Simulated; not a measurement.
# RaSi (CsCl type): response to moved atoms and strain, part 2 of 2

How does RaSi (CsCl type) push back when it is distorted? Each run changes the relaxed cell in one way. The start comes from a prototype table, not from a measured structure.

DFT PBE, scalar-relativistic, plane waves, PAW. The steps go on from the part before.

## (4) Strain e2 = +0.02, atoms carried along

input.yaml reads:

```yaml
crystal:
  lattice:
    - [4.1224972519, 0.0, 0.0]
    - [0.0, 4.2049471969, 0.0]
    - [0.0, 0.0, 4.1224972519]
  atoms:
    - { symbol: Ra, position: [0.0, 0.0, 0.0] }
    - { symbol: Si, position: [0.5, 0.5, 0.5] }
basis:
  ecutwfc: 600
  ecutrho_ratio: 5
kpoints:
  mp_grid: { grid: [8, 8, 8] }
hamiltonian:
  xc: pbe
scf:
  occupations: { method: gaussian, width: 0.05 }
output:
  forces: true
  stress: true
  eigenvalues: true
```

The run is started by

```
dft run input.yaml --threads 2 --pin off --max-ram 3072MiB --backend cpu --events-out ev --progress --plain --runs-dir out
```

Output, shortened:

```text
Warning: RAYON_NUM_THREADS=2 ignored (pool sized by the plan → 2); use --threads N
[...]
Pseudopotentials: kind: paw
Pseudopotential: Ra, paw, valence charge 20, recommended cutoff 540 eV (normal), Ra.paw
Pseudopotential: Si, paw, valence charge 4, recommended cutoff 420 eV (normal), Si.paw
Functional definition: PBE
[...]
Crystal: 2 atoms, lattice volume = 71.463 Å³
Basis set: ecut = 600 eV, 2389 PW (Γ), exchange–correlation on 80×80×80 points (8 copies of the dense FFT grid, shifted against one another)
Bands: 16, of which v1, the nominal top of the filled ones, is band 12 counted from 1 (11 counted from 0)
Symmetry: 16 space group operations
Space group: P4/mmm (ITA 123), of the structure as read, at distance tolerance 4.1e-5 Å
k-points: 75 of 512
[...]
SCF iter   1: F=—  HF=-15993.720022 eV  |F-HF|=—  |Δ(HF+E_count)|=         —  Δρ=1.14e-2  dr2=9.43e-2  ethr=3.10e-3  ⟨swp⟩=7.1  Hψ=7557  notcnv=0
[...]
SCF iter   7: F=-15993.729627 eV  HF=-15993.729627 eV  |F-HF|=1.35e-9  |Δ(HF+E_count)|=   7.76e-8  Δρ=3.09e-6  dr2=7.67e-9  ethr=4.17e-10  ⟨swp⟩=7.5  Hψ=6771  notcnv=0
[...]
SCF converged after 7 iterations
Free energy (F): -15993.729627 eV
[...]
E sigma→0 (E₀):  -15993.728551 eV
Entropy (-TS):   -0.002151 eV (-1.076 meV/atom)
Fermi energy:    8.781316 eV
[...]
--- Forces (eV/Å), atoms counted from 1 ---
  atom   1  Ra    -0.00000000     0.00000000     0.00000000
  atom   2  Si     0.00000000    -0.00000000     0.00000000
[...]
--- Stress (GPa, compression-positive) ---
       -0.550481       0.000000       0.000000
        0.000000      -0.556920       0.000000
        0.000000       0.000000      -0.550481
  P = ⅓ Tr σ = -0.5526 GPa (-5.526 kbar)
--- Band table (eV; the first three rows and the last of 75) ---
  k-point 0: bands = ["-54.9375", "-54.9320", "-54.9295", "-54.9258", "-54.9258", "-20.9725", "-2.5174", "-2.4657", "-2.4657", "1.2612", "9.5141", "9.5588", "9.8156", "9.9671", "9.9671", "12.1913"]
[...]
```

Wall time 4.3 s (2 threads of an Arm CPU, shared host); peak memory 0.53 GiB.

This gives: volume 35.732 Å³/atom, pressure -0.55 GPa, no gap.

## (5) Strain e1 = +0.02, atoms carried along

Edit input.yaml of step 4 so:

```diff
@@ -2,4 +2,4 @@
   lattice:
-    - [4.1224972519, 0.0, 0.0]
-    - [0.0, 4.2049471969, 0.0]
+    - [4.2049471969, 0.0, 0.0]
+    - [0.0, 4.1224972519, 0.0]
     - [0.0, 0.0, 4.1224972519]
```

The run is started by

```
dft run input.yaml --threads 2 --pin off --max-ram 3072MiB --backend cpu --events-out ev --progress --plain --runs-dir out
```

Output, shortened:

```text
Warning: RAYON_NUM_THREADS=2 ignored (pool sized by the plan → 2); use --threads N
[...]
[... 4 set-up lines as earlier in the session ...]
[...]
Crystal: 2 atoms, lattice volume = 71.463 Å³
Basis set: ecut = 600 eV, 2389 PW (Γ), exchange–correlation on 80×80×80 points (8 copies of the dense FFT grid, shifted against one another)
Bands: 16, of which v1, the nominal top of the filled ones, is band 12 counted from 1 (11 counted from 0)
[... 2 set-up lines as earlier in the session ...]
k-points: 75 of 512
[...]
SCF iter   1: F=—  HF=-15993.720023 eV  |F-HF|=—  |Δ(HF+E_count)|=         —  Δρ=1.14e-2  dr2=9.43e-2  ethr=3.10e-3  ⟨swp⟩=7.1  Hψ=7568  notcnv=0
[...]
SCF iter   7: F=-15993.729627 eV  HF=-15993.729627 eV  |F-HF|=1.34e-9  |Δ(HF+E_count)|=   7.77e-8  Δρ=3.12e-6  dr2=7.79e-9  ethr=4.17e-10  ⟨swp⟩=7.5  Hψ=6752  notcnv=0
[...]
SCF converged after 7 iterations
Free energy (F): -15993.729627 eV
[...]
E sigma→0 (E₀):  -15993.728551 eV
Entropy (-TS):   -0.002151 eV (-1.076 meV/atom)
Fermi energy:    8.781315 eV
[...]
--- Forces (eV/Å), atoms counted from 1 ---
  atom   1  Ra     0.00000000     0.00000000     0.00000000
  atom   2  Si    -0.00000000    -0.00000000    -0.00000000
[...]
--- Stress (GPa, compression-positive) ---
       -0.556922      -0.000000      -0.000000
       -0.000000      -0.550481       0.000000
       -0.000000       0.000000      -0.550481
  P = ⅓ Tr σ = -0.5526 GPa (-5.526 kbar)
--- Band table (eV; the first three rows and the last of 75) ---
  k-point 0: bands = ["-54.9375", "-54.9320", "-54.9295", "-54.9258", "-54.9258", "-20.9725", "-2.5174", "-2.4657", "-2.4657", "1.2612", "9.5141", "9.5588", "9.8156", "9.9671", "9.9671", "12.1913"]
[...]
```

Wall time 4.3 s (2 threads of an Arm CPU, shared host); peak memory 0.53 GiB.

Read off: volume 35.732 Å³/atom, pressure -0.55 GPa, metallic.

## (6) All atoms moved at random (σ = 0.06 Å), cell strained at random (1 %)

input.yaml reads:

```yaml
crystal:
  lattice:
    - [4.163830332, -0.0385653638, -0.0085502487]
    - [-0.0385653638, 4.1317969994, 0.010688089]
    - [-0.0085502487, 0.010688089, 4.1287524648]
  atoms:
    - { symbol: Ra, position: [-0.0261832403, -0.0085144022, 0.0026860791] }
    - { symbol: Si, position: [0.5261832403, 0.5085144022, 0.4973139209] }
basis:
  ecutwfc: 600
  ecutrho_ratio: 5
kpoints:
  mp_grid: { grid: [8, 8, 8] }
hamiltonian:
  xc: pbe
scf:
  occupations: { method: gaussian, width: 0.05 }
output:
  forces: true
  stress: true
  eigenvalues: true
```

The run is started by

```
dft run input.yaml --threads 2 --pin off --max-ram 3072MiB --backend cpu --events-out ev --progress --plain --runs-dir out
```

Output, shortened:

```text
Warning: RAYON_NUM_THREADS=2 ignored (pool sized by the plan → 2); use --threads N
[...]
[... 4 set-up lines as earlier in the session ...]
[...]
Crystal: 2 atoms, lattice volume = 71.025 Å³
Basis set: ecut = 600 eV, 2375 PW (Γ), exchange–correlation on 80×80×80 points (8 copies of the dense FFT grid, shifted against one another)
Bands: 16, of which v1, the nominal top of the filled ones, is band 12 counted from 1 (11 counted from 0)
Symmetry: 1 space group operations
Space group: P1 (ITA 1), of the structure as read, at distance tolerance 4.1e-5 Å
k-points: 260 of 512 (time reversal used)
[...]
SCF iter   1: F=—  HF=-15993.674429 eV  |F-HF|=—  |Δ(HF+E_count)|=         —  Δρ=1.19e-2  dr2=1.14e-1  ethr=3.10e-3  ⟨swp⟩=7.0  Hψ=26460  notcnv=0
[...]
SCF iter   7: F=-15993.676752 eV  HF=-15993.676752 eV  |F-HF|=2.88e-9  |Δ(HF+E_count)|=   5.72e-8  Δρ=6.98e-6  dr2=2.66e-8  ethr=4.17e-10  ⟨swp⟩=7.2  Hψ=23468  notcnv=0
[...]
SCF converged after 7 iterations
Free energy (F): -15993.676752 eV
[...]
E sigma→0 (E₀):  -15993.675764 eV
Entropy (-TS):   -0.001975 eV (-0.987 meV/atom)
Fermi energy:    8.839944 eV
[...]
--- Forces (eV/Å), atoms counted from 1 ---
  atom   1  Ra     0.42303148     0.17805687    -0.04360359
  atom   2  Si    -0.42295900    -0.17801945     0.04359727
[...]
--- Stress (GPa, compression-positive) ---
       -0.174847       0.661101       0.010693
        0.661101       0.011201      -0.154366
        0.010693      -0.154366       0.032377
  P = ⅓ Tr σ = -0.0438 GPa (-0.438 kbar)
--- Band table (eV; the first three rows and the last of 260) ---
  k-point 0: bands = ["-54.8397", "-54.8376", "-54.8325", "-54.8306", "-54.8301", "-20.8836", "-2.4297", "-2.3946", "-2.3867", "1.3192", "9.1827", "9.5166", "9.9915", "10.0635", "10.4289", "12.2713"]
[...]
```

Wall time 23 s (2 threads of an Arm CPU, shared host); peak memory 0.77 GiB.

In short: volume 35.512 Å³/atom, pressure -0.04 GPa, a metal on this mesh.

Forces on the atoms, as numbers:

```
atom  x (eV/Å)  y (eV/Å)  z (eV/Å)
 Ra1     0.423     0.178    -0.044
 Si2    -0.423    -0.178     0.044
```

## (7) All atoms moved at random (σ = 0.15 Å), cell strained at random (1 %)

input.yaml reads:

```yaml
crystal:
  lattice:
    - [4.1209367261, -0.0338679908, 0.0208352908]
    - [-0.0338679908, 4.0735914756, -0.0376666465]
    - [0.0208352908, -0.0376666465, 4.090513609]
  atoms:
    - { symbol: Ra, position: [0.0255489409, -0.0253499242, -0.0312751731] }
    - { symbol: Si, position: [0.4744510591, 0.5253499242, 0.5312751731] }
basis:
  ecutwfc: 600
  ecutrho_ratio: 5
kpoints:
  mp_grid: { grid: [8, 8, 8] }
hamiltonian:
  xc: pbe
scf:
  occupations: { method: gaussian, width: 0.05 }
output:
  forces: true
  stress: true
  eigenvalues: true
```

The run is started by

```
dft run input.yaml --threads 2 --pin off --max-ram 3072MiB --backend cpu --events-out ev --progress --plain --runs-dir out
```

Output, shortened:

```text
Warning: RAYON_NUM_THREADS=2 ignored (pool sized by the plan → 2); use --threads N
[...]
[... 4 set-up lines as earlier in the session ...]
[...]
Crystal: 2 atoms, lattice volume = 68.655 Å³
Basis set: ecut = 600 eV, 2299 PW (Γ), exchange–correlation on 80×80×80 points (8 copies of the dense FFT grid, shifted against one another)
Bands: 16, of which v1, the nominal top of the filled ones, is band 12 counted from 1 (11 counted from 0)
[... 2 set-up lines as earlier in the session ...]
k-points: 260 of 512 (time reversal used)
[...]
SCF iter   1: F=—  HF=-15993.557964 eV  |F-HF|=—  |Δ(HF+E_count)|=         —  Δρ=1.30e-2  dr2=1.56e-1  ethr=3.10e-3  ⟨swp⟩=7.1  Hψ=26648  notcnv=0
[...]
SCF iter   7: F=-15993.543586 eV  HF=-15993.543586 eV  |F-HF|=5.94e-9  |Δ(HF+E_count)|=   8.06e-8  Δρ=8.71e-6  dr2=5.24e-8  ethr=4.17e-10  ⟨swp⟩=7.1  Hψ=23930  notcnv=0
[...]
SCF converged after 7 iterations
Free energy (F): -15993.543586 eV
[...]
E sigma→0 (E₀):  -15993.542479 eV
Entropy (-TS):   -0.002212 eV (-1.106 meV/atom)
Fermi energy:    9.193854 eV
[...]
--- Forces (eV/Å), atoms counted from 1 ---
  atom   1  Ra    -0.52852402     0.53821205     0.66374072
  atom   2  Si     0.52848879    -0.53818074    -0.66368843
[...]
--- Stress (GPa, compression-positive) ---
        1.726219      -0.410936      -1.104767
       -0.410936       1.696435       1.335073
       -1.104767       1.335073       1.597223
  P = ⅓ Tr σ = 1.6733 GPa (16.733 kbar)
--- Band table (eV; the first three rows and the last of 260) ---
  k-point 0: bands = ["-54.3567", "-54.3534", "-54.3501", "-54.3467", "-54.3453", "-20.4283", "-2.0355", "-1.9426", "-1.9040", "1.6473", "9.3467", "9.4093", "10.3895", "10.9839", "11.0779", "12.8723"]
[...]
```

Run time: 23 s. Hardware: 2 threads of an Arm CPU, shared host; peak memory 0.76 GiB.

In short: volume 34.328 Å³/atom, pressure 1.67 GPa, a metal on this mesh.

Forces on the atoms, as numbers:

```
atom  x (eV/Å)  y (eV/Å)  z (eV/Å)
 Ra1    -0.529     0.538     0.664
 Si2     0.528    -0.538    -0.664
```

## (8) Results

What follows sums up all 2 parts.

| change | change of free energy (meV/atom) | largest force (eV/Å) | largest change of stress (GPa) |
| --- | --- | --- | --- |
| atom 1 (Ra) moved 0.12 Å along y | 7.13 | 0.237 | 0.10 |
| atom 2 (Si) moved 0.05 Å along z | 1.24 | 0.099 | 0.02 |
| strain e2 = +0.02, atoms carried along | 1.27 | 0.000 | 0.56 |
| strain e1 = +0.02, atoms carried along | 1.27 | 0.000 | 0.56 |
| all atoms moved at random (σ = 0.06 Å), cell strained at random (1 %) | 27.71 | 0.461 | 0.66 |
| all atoms moved at random (σ = 0.15 Å), cell strained at random (1 %) | 94.29 | 1.005 | 1.73 |

Moving atom 1 by 0.12 Å meets a restoring force of 0.237 eV/Å along the move, a force constant of about 2.0 eV/Å². Moving atom 2 by 0.05 Å meets a restoring force of 0.099 eV/Å along the move, a force constant of about 2.0 eV/Å². The strain e2 = +0.02 changes that stress component by -0.56 GPa (compression positive), a ratio of 28 GPa; that is a secant over a finite strain with the atoms carried along, not the elastic constant. The strain e1 = +0.02 changes that stress component by -0.56 GPa (compression positive), a ratio of 28 GPa; that is a secant over a finite strain with the atoms carried along, not the elastic constant. No change lowers the energy by more than 0.5 meV/atom; other distortions weren't tried. Spin–orbit coupling is left out, though the cell holds Ra; in elements this heavy it can shift levels and gaps by tenths of an eV.
